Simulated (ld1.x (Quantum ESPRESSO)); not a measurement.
# A TM potential for platinum, from input to tests

Task: generate the file, and judge it by its errors in other configurations, its logarithmic derivatives, its ghosts and its cutoff.

Method: ld1.x (Quantum ESPRESSO) 7.5, PBE, scalar-relativistic.

### Step 1. Settings

Typed settings, in words:

- element: platinum (Pt, Z = 78)
- type: norm-conserving Troullier–Martins (Kleinman–Bylander form)
- frozen core: [Xe] 4f14
- valence charge: 10
- reference configuration: 5d9 6s1 6p0
- partial waves: 6s (bound): rc 2.65 bohr; 6p (bound, empty): rc 2.80 bohr; 5d (bound): rc 1.45 bohr
- local potential: the d channel
- core correction: a·sin(br)/r model core inside 1.15 bohr

### Step 2. The generation run

File Pt.in:

```
 &input
   title='Pt', zed=78., rel=1, dft='PBE', iswitch=3,
   config='[Xe] 4f14 5d9 6s1 6p0',
   nld=3, rlderiv=3.05, eminld=-2.0, emaxld=5.0, deld=0.02
 /
 &inputp
   pseudotype=2, tm=.true., lloc=2,
   nlcc=.true., rcore=1.15,
   file_pseudopw='Pt.UPF', file_wfcaegen='ae.wfc', file_wfcncgen='nc.wfc', file_beta='beta', file_chi='chi'
 /
3
6S  1  0   1.00   0.00  2.65  2.65  0.0
6P  2  1   0.00   0.00  2.80  2.80  0.0
5D  3  2   9.00   0.00  1.45  1.45  0.0
 &test
   configts(1)='5d9 6s1 6p0'
 /
```

Started as:

```bash
$ ld1.x < Pt.in > Pt.out
```

What the program wrote to Pt.out (without the banner and most projector matrices):

```text
     Program LD1 v.7.5
     --------------------------- All-electron run ----------------------------

     Pt
     scalar relativistic calculation

     atomic number is 78.00
     dft =PBE   lsd =0 sic =0 latt =0  beta=0.20 tr2=1.0E-14
     Exchange-correlation= PBE
                           (   1   4   3   4   0   0   0)
     mesh =1277 r(mesh) =  98.81913 a.u. xmin = -7.00 dx = 0.01250
     1 Ry =  13.60569312 eV, c = 137.03599908

     n l     nl                  e(Ry)          e(Ha)          e(eV)
     1 0     1S 1( 2.00)     -5765.1789     -2882.5894    -78439.2542
     2 0     2S 1( 2.00)     -1012.7710      -506.3855    -13779.4512
     2 1     2P 1( 6.00)      -877.5779      -438.7889    -11940.0552
     3 0     3S 1( 2.00)      -237.8928      -118.9464     -3236.6959
     3 1     3P 1( 6.00)      -198.5305       -99.2653     -2701.1453
     4 0     4S 1( 2.00)       -51.1201       -25.5601      -695.5248
     4 1     4P 1( 6.00)       -38.2145       -19.1072      -519.9347
     3 2     3D 1(10.00)      -155.8883       -77.9441     -2120.9682
     5 0     5S 1( 2.00)        -7.4835        -3.7418      -101.8186
     5 1     5P 1( 6.00)        -4.1173        -2.0586       -56.0182
     4 2     4D 1(10.00)       -22.5518       -11.2759      -306.8335
     4 3     4F 1(14.00)        -5.1506        -2.5753       -70.0775
     5 2     5D 1( 9.00)        -0.4514        -0.2257        -6.1410
     6 0     6S 1( 1.00)        -0.4159        -0.2080        -5.6590
     6 1     6P 1( 0.00)        -0.0618        -0.0309        -0.8404

     final scf error:  8.4E-15 reached in  33 iterations

     Etot =  -36827.040744 Ry,  -18413.520372 Ha, -501057.414987 eV

     Ekin =   41083.472486 Ry,   20541.736243 Ha,  558969.119073 eV
     Encl =  -91527.342179 Ry,  -45763.671089 Ha,-1245292.930048 eV
     Eh   =   14325.193858 Ry,    7162.596929 Ha,  194904.191556 eV
     Exc  =    -708.364909 Ry,    -354.182454 Ha,   -9637.795568 eV

     normalization and overlap integrals

     s(1S/1S) =  1.000000  <r> =   0.0171  <r2> =    0.0004  r(max) =   0.0106
     s(2S/2S) =  1.000000  <r> =   0.0723  <r2> =    0.0062  r(max) =   0.0612
     s(2P/2P) =  1.000000  <r> =   0.0652  <r2> =    0.0052  r(max) =   0.0507
     s(3S/3S) =  1.000000  <r> =   0.1871  <r2> =    0.0400  r(max) =   0.1726
     s(3P/3P) =  1.000000  <r> =   0.1882  <r2> =    0.0411  r(max) =   0.1726
     s(4S/4S) =  1.000000  <r> =   0.4150  <r2> =    0.1944  r(max) =   0.3890
     s(4P/4P) =  1.000000  <r> =   0.4419  <r2> =    0.2219  r(max) =   0.4089
     s(3D/3D) =  1.000000  <r> =   0.1704  <r2> =    0.0340  r(max) =   0.1396
     s(5S/5S) =  1.000000  <r> =   0.9525  <r2> =    1.0184  r(max) =   0.8657
     s(5P/5P) =  1.000000  <r> =   1.1047  <r2> =    1.3824  r(max) =   0.9810
     s(4D/4D) =  1.000000  <r> =   0.4682  <r2> =    0.2534  r(max) =   0.4193
     s(4F/4F) =  1.000000  <r> =   0.5162  <r2> =    0.3247  r(max) =   0.3842
     s(5D/5D) =  1.000000  <r> =   1.6991  <r2> =    3.5189  r(max) =   1.2596
     s(6S/6S) =  1.000000  <r> =   2.9330  <r2> =    9.9362  r(max) =   2.3828
     s(6P/6P) =  1.000000  <r> =   5.0579  <r2> =   31.0052  r(max) =   3.6906

     ------------------------ End of All-electron run ------------------------

     --------------------- Generating NC pseudopotential ---------------------

      Generating local pot.: lloc=2, matching radius rcloc =   1.4500

      Computing core charge for nlcc:

       r > 1.15 : true rho core
       r < 1.15 : rho core = a sin(br)/r    a=  15.35  b=   2.21

      Integrated core pseudo-charge :  11.62

      Wfc   6S  rcut= 2.633  Using Troullier-Martins method

      Wfc   6P  rcut= 2.768  Using Troullier-Martins method

     ------------------- End of pseudopotential generation -------------------

     [... the all-electron block is printed once more ...]


     Computing logarithmic derivative in   3.04062
     Computing logarithmic derivative in   3.04062
     Computing the partial wave expansion
     R is outside the sphere for l=    0 j= 0.00
     R is outside the sphere for l=    1 j= 0.00
       no projector for channel:   2

     ---------------------- Testing the pseudopotential ----------------------

     Pt
     scalar relativistic calculation

     atomic number is 78.00   valence charge is 10.00
     dft =PBE   lsd =0 sic =0 latt =0  beta=0.20 tr2=1.0E-14
     mesh =1277 r(mesh) =  98.81913 xmin = -7.00 dx = 0.01250

     n l     nl             e AE (Ry)        e PS (Ry)    De AE-PS (Ry)
     3 2     5D   1( 9.00)       -0.45135       -0.45135       -0.00000
     1 0     6S   1( 1.00)       -0.41593       -0.41593        0.00000
     2 1     6P   1( 0.00)       -0.06177       -0.06177       -0.00000

     eps = 5.8E-15  iter = 10

     Etot =  -36827.040744 Ry,  -18413.520372 Ha, -501057.414987 eV
     Etotps =   -72.257994 Ry,     -36.128997 Ha,    -983.120086 eV

     Ekin =      40.703181 Ry,      20.351590 Ha,     553.794986 eV
     Encl =    -132.379521 Ry,     -66.189761 Ha,   -1801.115143 eV
     Ehrt =      50.394901 Ry,      25.197450 Ha,     685.657553 eV
     Ecxc =     -31.545371 Ry,     -15.772686 Ha,    -429.196641 eV
     (Ecc =     -18.856838 Ry,      -9.428419 Ha,    -256.560347 eV)
     Epseu=       0.568818 Ry,       0.284409 Ha,       7.739159 eV

     ---------------------- End of pseudopotential test ----------------------
```

It took 2.3 s on 1 thread of Neoverse-V2, shared host. This counts the later configuration tests of the new file too.

All-electron and pseudo partial waves u(r) = r·R(r), from the program's wave files:

| r (bohr) | 5d AE | 5d PS | 6p AE | 6p PS |
| --- | --- | --- | --- | --- |
| 0.140 | 0.2144 | 0.0057 | -0.0697 | 0.0011 |
| 0.280 | -0.3030 | 0.0434 | 0.0766 | 0.0046 |
| 0.420 | -0.3436 | 0.1328 | 0.0755 | 0.0104 |
| 0.560 | -0.0345 | 0.2736 | -0.0393 | 0.0188 |
| 0.700 | 0.3107 | 0.4445 | -0.1330 | 0.0298 |
| 0.840 | 0.5724 | 0.6108 | -0.1686 | 0.0436 |
| 0.980 | 0.7345 | 0.7397 | -0.1548 | 0.0605 |
| 1.120 | 0.8144 | 0.8140 | -0.1094 | 0.0806 |
| 1.260 | 0.8366 | 0.8365 | -0.0482 | 0.1040 |
| 1.400 | 0.8217 | 0.8217 | 0.0182 | 0.1307 |
| 1.540 | 0.7850 | 0.7850 | 0.0835 | 0.1606 |
| 1.680 | 0.7366 | 0.7366 | 0.1444 | 0.1929 |
| 1.820 | 0.6831 | 0.6831 | 0.1992 | 0.2270 |
| 1.960 | 0.6285 | 0.6285 | 0.2476 | 0.2617 |
| 2.100 | 0.5752 | 0.5752 | 0.2897 | 0.2957 |
| 2.240 | 0.5244 | 0.5244 | 0.3256 | 0.3277 |
| 2.380 | 0.4769 | 0.4769 | 0.3561 | 0.3566 |
| 2.520 | 0.4329 | 0.4329 | 0.3815 | 0.3815 |
| 2.660 | 0.3925 | 0.3925 | 0.4024 | 0.4024 |
| 2.800 | 0.3555 | 0.3555 | 0.4194 | 0.4194 |
| 2.940 | 0.3218 | 0.3218 | 0.4328 | 0.4328 |
| 3.080 | 0.2912 | 0.2912 | 0.4432 | 0.4432 |
| 3.220 | 0.2634 | 0.2634 | 0.4508 | 0.4508 |
| 3.360 | 0.2382 | 0.2382 | 0.4560 | 0.4560 |
| 3.500 | 0.2155 | 0.2155 | 0.4592 | 0.4592 |
| 3.640 | 0.1949 | 0.1949 | 0.4606 | 0.4606 |

### Step 3. Transferability test

File Pt.test.in:

```
 &input
   title='Pt', zed=78., rel=1, dft='PBE', iswitch=2,
   config='[Xe] 4f14 5d9 6s1 6p0'
 /
 &test
   file_pseudo='Pt.UPF', nconf=8,
   configts(1)='5d9 6s1 6p0',
   configts(2)='5d9 6s0 6p0',
   configts(3)='5d8 6s0 6p0',
   configts(4)='5d7 6s0 6p0',
   configts(5)='5d9 6s0 6p1',
   configts(6)='5d10 6s0 6p0',
   configts(7)='5d9 6s0.5 6p0',
   configts(8)='5d8 6s2 6p0'
 /
```

Started as:

```bash
$ ld1.x < Pt.test.in > Pt.test.out
```

Pt.test.out, the pseudopotential blocks, each with the warnings that came before it:

```text
     ---------------------- Testing the pseudopotential ----------------------

     Pt
     scalar relativistic calculation

     atomic number is 78.00   valence charge is 10.00
     dft =PBE   lsd =0 sic =0 latt =0  beta=0.20 tr2=1.0E-14
     mesh =1277 r(mesh) =  98.81913 xmin = -7.00 dx = 0.01250

     n l     nl             e AE (Ry)        e PS (Ry)    De AE-PS (Ry)
     3 2     5D   1( 9.00)       -0.45135       -0.45135       -0.00000
     1 0     6S   1( 1.00)       -0.41593       -0.41593        0.00000
     2 1     6P   1( 0.00)       -0.06177       -0.06177       -0.00000

     eps = 4.3E-15  iter = 10

     Etot =  -36827.040744 Ry,  -18413.520372 Ha, -501057.414987 eV
     Etotps =   -72.257994 Ry,     -36.128997 Ha,    -983.120092 eV

     Ekin =      40.703180 Ry,      20.351590 Ha,     553.794978 eV
     Encl =    -132.379521 Ry,     -66.189761 Ha,   -1801.115141 eV
     Ehrt =      50.394901 Ry,      25.197450 Ha,     685.657551 eV
     Ecxc =     -31.545371 Ry,     -15.772686 Ha,    -429.196640 eV
     (Ecc =     -18.856838 Ry,      -9.428419 Ha,    -256.560347 eV)
     Epseu=       0.568818 Ry,       0.284409 Ha,       7.739159 eV

     ---------------------- End of pseudopotential test ----------------------

     Warning: n=2, l=1 expected 0 nodes, found 1
     ---------------------- Testing the pseudopotential ----------------------

     Pt
     [...]
     n l     nl             e AE (Ry)        e PS (Ry)    De AE-PS (Ry)
     3 2     5D   1( 9.00)       -1.05131       -1.05053       -0.00078
     1 0     6S   1( 0.00)       -0.94666       -0.94876        0.00210
     2 1     6P   1( 0.00)       -0.48931       -0.56956        0.08026  !

     eps = 5.5E-15  iter =  7

     Etot =  -36826.365005 Ry,  -18413.182502 Ha, -501048.221089 eV
     Etotps =   -71.581052 Ry,     -35.790526 Ha,    -973.909823 eV
     dEtot_ae =       0.675739 Ry
     dEtot_ps =       0.676942 Ry,   Delta E=      -0.001203 Ry

     [...]
     ---------------------- End of pseudopotential test ----------------------

     ---------------------- Testing the pseudopotential ----------------------

     Pt
     [...]
     n l     nl             e AE (Ry)        e PS (Ry)    De AE-PS (Ry)
     3 2     5D   1( 8.00)       -1.90197       -1.90644        0.00447
     1 0     6S   1( 0.00)       -1.62679       -1.62921        0.00242
     2 1     6P   1( 0.00)       -1.05468       -1.05468        0.00000

     eps = 3.7E-15  iter =  8

     Etot =  -36824.897554 Ry,  -18412.448777 Ha, -501028.255408 eV
     Etotps =   -70.112126 Ry,     -35.056063 Ha,    -953.924073 eV
     dEtot_ae =       2.143189 Ry
     dEtot_ps =       2.145868 Ry,   Delta E=      -0.002678 Ry

     [...]
     ---------------------- End of pseudopotential test ----------------------

     ---------------------- Testing the pseudopotential ----------------------

     Pt
     [...]
     n l     nl             e AE (Ry)        e PS (Ry)    De AE-PS (Ry)
     3 2     5D   1( 7.00)       -2.84915       -2.86657        0.01742  !
     1 0     6S   1( 0.00)       -2.37844       -2.38369        0.00525  !
     2 1     6P   1( 0.00)       -1.70109       -1.70109        0.00000

     eps = 2.3E-16  iter =  7

     Etot =  -36822.529665 Ry,  -18411.264833 Ha, -500996.038641 eV
     Etotps =   -67.733531 Ry,     -33.866766 Ha,    -921.561643 eV
     dEtot_ae =       4.511078 Ry
     dEtot_ps =       4.524463 Ry,   Delta E=      -0.013384 Ry

     [...]
     ---------------------- End of pseudopotential test ----------------------

     ---------------------- Testing the pseudopotential ----------------------

     Pt
     [...]
     n l     nl             e AE (Ry)        e PS (Ry)    De AE-PS (Ry)
     3 2     5D   1( 9.00)       -0.59640       -0.59705        0.00065
     1 0     6S   1( 0.00)       -0.52392       -0.52491        0.00099
     2 1     6P   1( 1.00)       -0.13489       -0.13509        0.00020

     eps = 1.1E-15  iter = 11

     Etot =  -36826.669673 Ry,  -18413.334837 Ha, -501052.366315 eV
     Etotps =   -71.886432 Ry,     -35.943216 Ha,    -978.064732 eV
     dEtot_ae =       0.371071 Ry
     dEtot_ps =       0.371562 Ry,   Delta E=      -0.000492 Ry

     [...]
     ---------------------- End of pseudopotential test ----------------------

     ---------------------- Testing the pseudopotential ----------------------

     Pt
     [...]
     n l     nl             e AE (Ry)        e PS (Ry)    De AE-PS (Ry)
     3 2     5D   1(10.00)       -0.32789       -0.32703       -0.00087
     1 0     6S   1( 0.00)       -0.35939       -0.36214        0.00275
     2 1     6P   1( 0.00)       -0.04081       -0.04213        0.00132

     eps = 2.2E-15  iter =  9

     Etot =  -36827.042042 Ry,  -18413.521021 Ha, -501057.432653 eV
     Etotps =   -72.256927 Ry,     -36.128463 Ha,    -983.105570 eV
     dEtot_ae =      -0.001298 Ry
     dEtot_ps =       0.001067 Ry,   Delta E=      -0.002366 Ry

     [...]
     ---------------------- End of pseudopotential test ----------------------

     ---------------------- Testing the pseudopotential ----------------------

     Pt
     [...]
     n l     nl             e AE (Ry)        e PS (Ry)    De AE-PS (Ry)
     3 2     5D   1( 9.00)       -0.74113       -0.74066       -0.00047
     1 0     6S   1( 0.50)       -0.67339       -0.67426        0.00087
     2 1     6P   1( 0.00)       -0.26378       -0.26423        0.00044

     eps = 1.8E-15  iter = 11

     Etot =  -36826.769265 Ry,  -18413.384633 Ha, -501053.721335 eV
     Etotps =   -71.986188 Ry,     -35.993094 Ha,    -979.421987 eV
     dEtot_ae =       0.271478 Ry
     dEtot_ps =       0.271806 Ry,   Delta E=      -0.000327 Ry

     [...]
     ---------------------- End of pseudopotential test ----------------------

     ---------------------- Testing the pseudopotential ----------------------

     Pt
     [...]
     n l     nl             e AE (Ry)        e PS (Ry)    De AE-PS (Ry)
     3 2     5D   1( 8.00)       -0.59130       -0.59623        0.00493
     1 0     6S   1( 2.00)       -0.47787       -0.47575       -0.00212
     2 1     6P   1( 0.00)       -0.08528       -0.08528        0.00000

     eps = 1.2E-16  iter =  9

     Etot =  -36826.966904 Ry,  -18413.483452 Ha, -501056.410345 eV
     Etotps =   -72.181226 Ry,     -36.090613 Ha,    -982.075615 eV
     dEtot_ae =       0.073840 Ry
     dEtot_ps =       0.076768 Ry,   Delta E=      -0.002928 Ry

     [...]
     ---------------------- End of pseudopotential test ----------------------
```

Energies count from the reference configuration 5d9 6s1 6p0; the error is all-electron less pseudo. A star marks tests that logged a warning. The frozen-core shift comes from a second all-electron run, not shown, with the core orbitals held at their reference shape; it is that run's ΔE less the relaxed one.

| valence configuration | charge | ΔE all-electron (eV) | error AE − PS (meV) | frozen-core shift (meV) |
| --- | --- | --- | --- | --- |
| 5d9 6s0 6p0 * | +1 | 9.194 | -16 | +5.7 |
| 5d8 6s0 6p0 | +2 | 29.160 | -36 | +37 |
| 5d7 6s0 6p0 | +3 | 61.376 | -182 | +212 |
| 5d9 6s0 6p1 | 0 | 5.049 | -6.7 | +2.4 |
| 5d10 6s0 6p0 | 0 | -0.018 | -32 | +21 |
| 5d9 6s0.5 6p0 | +0.5 | 3.694 | -4.4 | +2.2 |
| 5d8 6s2 6p0 | 0 | 1.005 | -40 | +17 |

### Step 4. Does it scatter like the atom?

Taken from the files of the generation run. The phase is arctan(r·u′/u) with u = r·R, unwrapped, with energies in Ry. A pole is an energy at which the radial function vanishes at the test radius. The pseudo phase is shifted by a multiple of π to meet the all-electron one at the reference energy. Levels narrower than the energy grid can be missing from the poles. The last column is the largest difference on the grid between −1 and +1 Ry.

| channel | radius (bohr) | reference (Ry) | poles AE | poles PS | window around the reference with phases within 0.05 rad (Ry) | largest difference near zero (rad) |
| --- | --- | --- | --- | --- | --- | --- |
| s | 3.04 | -0.42 | 0.65 | 0.64 | below 2.3 | 0.004 |
| p | 3.04 | -0.06 | 1.93 | -0.67, 1.97 | -0.6 to 4.1 | 3.102 |
| d | 3.04 | -0.45 | -0.27, 4.16 | -0.27, 4.14 | the whole range | 0.001 |

Phases (rad) along the scan:

| E (Ry) | p AE | p PS | s AE | s PS |
| --- | --- | --- | --- | --- |
| -2.00 | 1.316 | 4.452 | 1.270 | 1.270 |
| -1.52 | 1.270 | 4.404 | 1.180 | 1.180 |
| -1.04 | 1.192 | 4.319 | 0.944 | 0.943 |
| -0.56 | 1.028 | 1.057 | -0.198 | -0.198 |
| -0.08 | 0.501 | 0.501 | -1.278 | -1.278 |
| 0.40 | -0.800 | -0.789 | -1.510 | -1.512 |
| 0.88 | -1.307 | -1.297 | -1.612 | -1.616 |
| 1.36 | -1.473 | -1.465 | -1.685 | -1.693 |
| 1.84 | -1.559 | -1.553 | -1.758 | -1.777 |
| 2.32 | -1.619 | -1.615 | -1.862 | -1.917 |
| 2.80 | -1.673 | -1.671 | -2.071 | -2.311 |
| 3.28 | -1.734 | -1.737 | -2.744 | -3.723 |
| 3.76 | -1.822 | -1.841 | -3.961 | -4.371 |
| 4.24 | -1.996 | -2.089 | -4.369 | -4.548 |
| 4.72 | -2.552 | -3.159 | -4.514 | -4.632 |

### Step 5. Plane-wave convergence, by spherical Bessel functions

A separate test, outside the generator: the pseudo-atom's Hamiltonian at the reference potential is diagonalised in spherical Bessel functions j_l(qr) that vanish at 20 bohr, with q² up to the cutoff.

All-electron valence levels (Ry): 6s -0.4159, 6p -0.0618, 5d -0.4513. The lowest levels of each channel (Ry) by cutoff; the last column sums, over occupied levels, occupation times the distance from the level at 400 Ry. A positive value at high cutoff is not a bound level.

| cutoff (Ry) | s #1 | s #2 | p #1 | p #2 | d #1 | f #1 | Σ f·Δε (mRy) |
| --- | --- | --- | --- | --- | --- | --- | --- |
| 8 | -1.1007 | -0.4075 | -0.0615 | 0.0571 | 0.0375 | 0.1140 | 4407.8 |
| 12 | -2.7234 | -0.4122 | -0.0617 | 0.0571 | -0.0999 | 0.1140 | 3166.6 |
| 18 | -3.6997 | -0.4155 | -0.2554 | -0.0617 | -0.3091 | 0.1140 | 1280.8 |
| 25 | -3.8905 | -0.4158 | -0.6065 | -0.0617 | -0.4054 | 0.1140 | 413.9 |
| 35 | -3.9165 | -0.4159 | -0.6754 | -0.0617 | -0.4478 | 0.1140 | 32.0 |
| 40 | -3.9167 | -0.4159 | -0.6774 | -0.0617 | -0.4505 | 0.1140 | 7.9 |
| 50 | -3.9182 | -0.4159 | -0.6778 | -0.0617 | -0.4507 | 0.1140 | 5.5 |
| 60 | -3.9193 | -0.4159 | -0.6787 | -0.0617 | -0.4510 | 0.1140 | 3.4 |
| 80 | -3.9199 | -0.4159 | -0.6798 | -0.0617 | -0.4513 | 0.1140 | 0.4 |
| 100 | -3.9199 | -0.4159 | -0.6798 | -0.0617 | -0.4513 | 0.1140 | 0.1 |
| 400 | -3.9200 | -0.4159 | -0.6798 | -0.0617 | -0.4513 | 0.1140 | 0.0 |

The sum stays within 10 mRy from 40 Ry and within 1 mRy from 80 Ry. The sum leaves out empty levels, which can need more. Ghost test: ghost states, bound below the all-electron valence or empty levels of the same l: s at -53.3 eV, p at -9.2 eV.

### Step 6. What came out

| quantity | value |
| --- | --- |
| cutoffs for 10 and 1 mRy, occupied levels | 40 Ry and 80 Ry |
| bound ghosts | s at -53.33 eV, p at -9.25 eV |
| largest test error (AE − PS) | -182 meV, for 5d7 6s0 6p0 |
| largest phase difference near zero energy, channels read | 3.102 rad |

What this shows: It has a bound ghost (s, p), a state that the atom doesn't have, and that rules the file out. By total energies transferability is fair for so large an energy: the largest error is 182 meV on 61.4 eV, for 5d7 6s0 6p0. By its cutoff, 40 Ry for the looser tolerance, it is of middling hardness. The slowest occupied level is 5d: taken alone it needs 40 Ry to come within 1 mRy, against 18 Ry for 6s. Near zero energy the largest phase difference among the channels read is 3.10 rad, in the p channel. A step near π is an extra or missing state, not a misfit of shape. The pseudo curves have a pole with no partner nearby in the atom's: p at -0.67 Ry.
